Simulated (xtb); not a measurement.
# GFN2-xTB run of doublet GeH4Te+

We compute a structure relaxation of doublet GeH4Te+. 

The results are computed with xtb 6.7.1.

1 further run of the same task is left out (it didn't finish).

### 1 The structure to begin with

The species is GeH4Te+ (6 atoms), meant as a doublet with charge +1. As SMILES of the parent species, `[GeH3][TeH]`. Geometry: relaxed at PBE0-D4/def2-TZVP. That shape belongs to the parent species and isn't relaxed for this state. The run starts from this shape.

Bond lengths: Ge1–Te2 2.558 Å, Ge1–H3 1.535 Å, Ge1–H4 1.534 Å, Ge1–H5 1.535 Å, Te2–H6 1.658 Å. Angles: Ge1–Te2–H6 91.6°, Te2–Ge1–H3 110.7°, Te2–Ge1–H4 105.3°, Te2–Ge1–H5 110.6°, H3–Ge1–H4 110.2°, H3–Ge1–H5 109.9°, H4–Ge1–H5 110.2°.

### 2 A geometry optimisation at GFN2-xTB

mol.xyz reads:

```xyz
6

Ge    -0.31260    -0.25860    -0.53700
Te    -0.05120     0.97620     1.68740
H      0.10900    -1.72780    -0.39380
H     -1.80640    -0.16790    -0.87590
H      0.52110     0.42050    -1.63260
H      1.58220     0.69360     1.70570
```

Launch:

```bash
xtb mol.xyz --opt loose --gfn 2 --wbo --chrg 1 -u 1 > xtb.out
```

Standard output:

```text
* xtb version 6.7.1
   ID    Z sym.   atoms
    1   32 Ge     1
    2   52 Te     2
    3    1 H      3-6

           -------------------------------------------------
          |                Calculation Setup                |
           -------------------------------------------------

          program call               : xtb mol.xyz --opt loose --gfn 2 --wbo --chrg 1 -u 1
          coordinate file            : mol.xyz
          omp threads                :                     1

           -------------------------------------------------
          |                 G F N 2 - x T B                 |
           -------------------------------------------------

      * Hamiltonian:
        H0-scaling (s, p, d)           1.850000    2.230000    2.230000
        zeta-weighting                 0.500000
      * Dispersion:
        s8                             2.700000
        a1                             0.520000
        a2                             5.000000
        s9                             5.000000
      * Repulsion:
        kExp                           1.500000    1.000000
        rExp                           1.000000
      * Coulomb:
        alpha                          2.000000
        third order                    shell-resolved
        anisotropic                    true
        a3                             3.000000
        a5                             4.000000
        cn-shift                       1.200000
        cn-exp                         4.000000
        max-rad                        5.000000

          ...................................................
          :                      SETUP                      :
          :.................................................:
          :  # basis functions                  24          :
          :  # atomic orbitals                  22          :
          :  # shells                           10          :
          :  # electrons                        13          :
          :  max. iterations                   250          :
          :  Hamiltonian                  GFN2-xTB          :
          :  restarted?                      false          :
          :  GBSA solvation                  false          :
          :  PC potential                    false          :
          :  electronic temp.          300.0000000     K    :
          :  accuracy                    1.0000000          :
          :  -> integral cutoff          0.2500000E+02      :
          :  -> integral neglect         0.1000000E-07      :
          :  -> SCF convergence          0.1000000E-05 Eh   :
          :  -> wf. convergence          0.1000000E-03 e    :
          :  Broyden damping             0.4000000          :
          :  net charge                          1          :
          :  unpaired electrons                  1          :
          ...................................................

 iter      E             dE          RMSdq      gap      omega  full diag
   1     -6.5117874 -0.651179E+01  0.912E+00    4.57       0.0  T
   2     -5.9548636  0.556924E+00  0.165E+01    4.10       1.0  T
   3     -6.5474832 -0.592620E+00  0.111E+01    4.62       1.0  T
[... 12 lines of this table left out ...]
  16     -6.5920874 -0.168739E-09  0.284E-04    4.56     143.8  T

   *** convergence criteria satisfied after 16 iterations ***

         #    Occupation            Energy/Eh            Energy/eV
      -------------------------------------------------------------
         1        2.0000           -1.0977681             -29.8718
         2        2.0000           -0.8625606             -23.4715
         3        2.0000           -0.7077505             -19.2589
[... 8 lines of this table left out ...]
        12                         -0.3050353              -8.3004
       ...                                ...                  ...
        22                          0.8784253              23.9032
      -------------------------------------------------------------
                  HL-Gap            0.1676023 Eh            4.5607 eV
             Fermi-level           -0.5841547 Eh          -15.8957 eV

 SCC (total)                   0 d,  0 h,  0 min,  0.003 sec
 SCC setup                      ...        0 min,  0.000 sec (  1.832%)
 Dispersion                     ...        0 min,  0.000 sec (  0.704%)
 classical contributions        ...        0 min,  0.000 sec (  0.351%)
 integral evaluation            ...        0 min,  0.000 sec ( 14.358%)
 iterations                     ...        0 min,  0.002 sec ( 60.986%)
 molecular gradient             ...        0 min,  0.001 sec ( 19.833%)
 printout                       ...        0 min,  0.000 sec (  1.730%)

[... 3 lines left out ...]
         :: total energy              -6.570026474268 Eh    ::
[... 39 lines left out ...]
          :   energy convergence         0.5000000E-04 Eh   :
          :   grad. convergence          0.4000000E-02 Eh/α :
[... 26 lines left out ...]
 * total energy  :    -6.5700265 Eh     change       -0.6518341E-11 Eh
[... 16 lines left out ...]
 * total energy  :    -6.5706692 Eh     change       -0.6427489E-03 Eh
[... 16 lines left out ...]
 * total energy  :    -6.5716849 Eh     change       -0.1015665E-02 Eh
[... 16 lines left out ...]
 * total energy  :    -6.5715785 Eh     change        0.1064122E-03 Eh
[... 16 lines left out ...]
 * total energy  :    -6.5717716 Eh     change       -0.1931424E-03 Eh
[... 16 lines left out ...]
 * total energy  :    -6.5717742 Eh     change       -0.2562413E-05 Eh
[... 4 lines left out ...]
   *** GEOMETRY OPTIMIZATION CONVERGED AFTER 6 ITERATIONS ***
[... 2 lines left out ...]
 total energy gain   :        -0.0017477 Eh       -1.0967 kcal/mol
[... 15 lines left out ...]
 final structure:
[... 27 lines left out ...]
          |                Final Singlepoint                |
[... 18 lines left out ...]
          :  -> SCF convergence          0.1000000E-05 Eh   :
          :  -> wf. convergence          0.1000000E-03 e    :
[... 10 lines left out ...]
   *** convergence criteria satisfied after 3 iterations ***

         #    Occupation            Energy/Eh            Energy/eV
      -------------------------------------------------------------
         1        2.0000           -1.0963249             -29.8325
         2        2.0000           -0.8654426             -23.5499
         3        2.0000           -0.7075312             -19.2529
[... 8 lines of this table left out ...]
        12                         -0.3167306              -8.6187
       ...                                ...                  ...
        22                          0.8334818              22.6802
      -------------------------------------------------------------
                  HL-Gap            0.1752027 Eh            4.7675 eV
             Fermi-level           -0.5823672 Eh          -15.8470 eV

 SCC (total)                   0 d,  0 h,  0 min,  0.001 sec
 SCC setup                      ...        0 min,  0.000 sec (  2.727%)
 Dispersion                     ...        0 min,  0.000 sec (  0.831%)
 classical contributions        ...        0 min,  0.000 sec (  0.356%)
 integral evaluation            ...        0 min,  0.000 sec ( 28.409%)
 iterations                     ...        0 min,  0.000 sec ( 22.857%)
 molecular gradient             ...        0 min,  0.001 sec ( 41.253%)
 printout                       ...        0 min,  0.000 sec (  3.132%)

         :::::::::::::::::::::::::::::::::::::::::::::::::::::
         ::                     SUMMARY                     ::
         :::::::::::::::::::::::::::::::::::::::::::::::::::::
         :: total energy              -6.571774180675 Eh    ::
         :: gradient norm              0.000233349264 Eh/a0 ::
         :: HOMO-LUMO gap              4.767507100516 eV    ::
         ::.................................................::
         :: SCC energy                -6.598002060743 Eh    ::
         :: -> isotropic ES            0.107864847050 Eh    ::
         :: -> anisotropic ES         -0.008278135107 Eh    ::
         :: -> anisotropic XC         -0.001583794172 Eh    ::
         :: -> dispersion             -0.002191417527 Eh    ::
         :: repulsion energy           0.026227880068 Eh    ::
         :: add. restraining           0.000000000000 Eh    ::
         :: total charge               1.000000000108 e     ::
         :::::::::::::::::::::::::::::::::::::::::::::::::::::

           -------------------------------------------------
          |                Property Printout                |
           -------------------------------------------------

    * Orbital Energies and Occupations

         #    Occupation            Energy/Eh            Energy/eV
      -------------------------------------------------------------
         1        2.0000           -1.0963249             -29.8325
         2        2.0000           -0.8654426             -23.5499
         3        2.0000           -0.7075312             -19.2529
[... 14 lines of this table left out ...]
        18                          0.0226653               0.6168
       ...                                ...                  ...
        22                          0.8334818              22.6802
      -------------------------------------------------------------
                  HL-Gap            0.1752027 Eh            4.7675 eV
             Fermi-level           -0.5823672 Eh          -15.8470 eV

     #   Z          covCN         q      C6AA      α(0)
     1  32 Ge       3.733     0.130   169.144    23.347
     2  52 Te       1.878     0.210   405.090    37.200
     3   1 H        0.935     0.157     1.344     1.813
     4   1 H        0.938     0.145     1.426     1.867
     5   1 H        0.935     0.157     1.346     1.814
     6   1 H        0.954     0.202     1.089     1.631

 Mol. C6AA /au·bohr⁶  :       1417.495030
 Mol. C8AA /au·bohr⁸  :     117831.941143
 Mol. α(0) /au        :         67.672524

Wiberg/Mayer (AO) data.
largest (>0.10) Wiberg bond orders for each atom

 ---------------------------------------------------------------------------
     #   Z sym  total        # sym  WBO       # sym  WBO       # sym  WBO
 ---------------------------------------------------------------------------
     1  32 Ge   3.244 --     2 Te   0.939     4 H    0.787     5 H    0.746
                             3 H    0.745
     2  52 Te   2.177 --     1 Ge   0.939     6 H    0.926     3 H    0.124
                             5 H    0.123
     3   1 H    0.973 --     1 Ge   0.745     2 Te   0.124
     4   1 H    0.979 --     1 Ge   0.787
     5   1 H    0.974 --     1 Ge   0.746     2 Te   0.123
     6   1 H    0.959 --     2 Te   0.926
 ---------------------------------------------------------------------------

Topologies differ in total number of bonds
Writing topology from bond orders to xtbtopo.mol

molecular dipole:
                 x           y           z       tot (Debye)
 q only:        0.204       0.152       0.345
   full:        0.023       0.680       1.207       3.523
molecular quadrupole (traceless):
                xx          xy          yy          xz          yz          zz
 q only:       -0.702       1.455      -2.165       3.471       3.172       2.867
  q+dip:       -1.187       0.269      -2.314       1.600       4.502       3.500
   full:       -1.741       0.754      -1.729       1.938       3.811       3.470

           -------------------------------------------------
          |                Geometry Summary                 |
           -------------------------------------------------

      molecular mass/u    :      204.2624396
   center of mass at/Å    :       -0.1395884       0.5006446       0.8353237
  moments of inertia/u·Å² :        0.9016065E+01   0.3295861E+03   0.3323866E+03
rotational constants/cm⁻¹ :        0.1869733E+01   0.5114788E-01   0.5071695E-01

 * 5 selected distances

     #   Z          #   Z                                           value/Å
     1  32 Ge       2  52 Te                                      2.5993683 (max)
     1  32 Ge       3   1 H                                       1.5111303
     1  32 Ge       4   1 H                                       1.4994664 (min)
     1  32 Ge       5   1 H                                       1.5109665
     2  52 Te       6   1 H                                       1.6279155

 * 3 distinct bonds (by element types)

   Z      Z             #   av. dist./Å        max./Å        min./Å
   1 H   32 Ge          3     1.5071877     1.5111303     1.4994664
   1 H   52 Te          1     1.6279155     1.6279155     1.6279155
  32 Ge  52 Te          1     2.5993683     2.5993683     2.5993683

optimized geometry written to: xtbopt.xyz

           -------------------------------------------------
          | TOTAL ENERGY               -6.571774180675 Eh   |
          | GRADIENT NORM               0.000233349264 Eh/α |
          | HOMO-LUMO GAP               4.767507100516 eV   |
           -------------------------------------------------

------------------------------------------------------------------------
------------------------------------------------------------------------
 total:
 * wall-time:     0 d,  0 h,  0 min,  0.028 sec
 *  cpu-time:     0 d,  0 h,  0 min,  0.024 sec
 * ratio c/w:     0.836 speedup
 SCF:
 * wall-time:     0 d,  0 h,  0 min,  0.003 sec
 *  cpu-time:     0 d,  0 h,  0 min,  0.003 sec
 * ratio c/w:     1.000 speedup
 ANC optimizer:
 * wall-time:     0 d,  0 h,  0 min,  0.019 sec
 *  cpu-time:     0 d,  0 h,  0 min,  0.014 sec
 * ratio c/w:     0.751 speedup
```

Standard error:

```text
normal termination of xtb
```

It took 0.05 s on 1 thread of Intel Xeon Platinum 8488C (Sapphire Rapids), shared host.

Step by step:

```
step  energy from the first frame kept (eV)
   0                                 0.0000
   1                                -0.0175
   2                                -0.0451
   3                                -0.0422
   4                                -0.0475
   5                                -0.0476
```

After the run. Bond lengths: Ge1–Te2 2.599 Å, Ge1–H3 1.511 Å, Ge1–H4 1.499 Å, Ge1–H5 1.511 Å, Te2–H6 1.628 Å. Angles: Ge1–Te2–H6 92.1°, Te2–Ge1–H3 105.3°, Te2–Ge1–H4 106.2°, Te2–Ge1–H5 105.4°, H3–Ge1–H4 114.2°, H3–Ge1–H5 110.5°, H4–Ge1–H5 114.3°.

### 3 Results

At GFN2-xTB:

```
                      quantity         value
       total energy at the end   -6.57177 Eh
   HOMO energy (partly filled)     -16.78 eV
                   LUMO energy     -12.01 eV
             dispersion energy  -5.75 kJ/mol
mean polarisability (D4 model)    67.7 bohr³
```

At the final geometry: Bond lengths: Ge1–Te2 2.599 Å, Ge1–H3 1.511 Å, Ge1–H4 1.499 Å, Ge1–H5 1.511 Å, Te2–H6 1.628 Å. Angles: Ge1–Te2–H6 92.1°, Te2–Ge1–H3 105.3°, Te2–Ge1–H4 106.2°, Te2–Ge1–H5 105.4°, H3–Ge1–H4 114.2°, H3–Ge1–H5 110.5°, H4–Ge1–H5 114.3°. The optimisation took 6 steps and changed the energy by -0.048 eV.
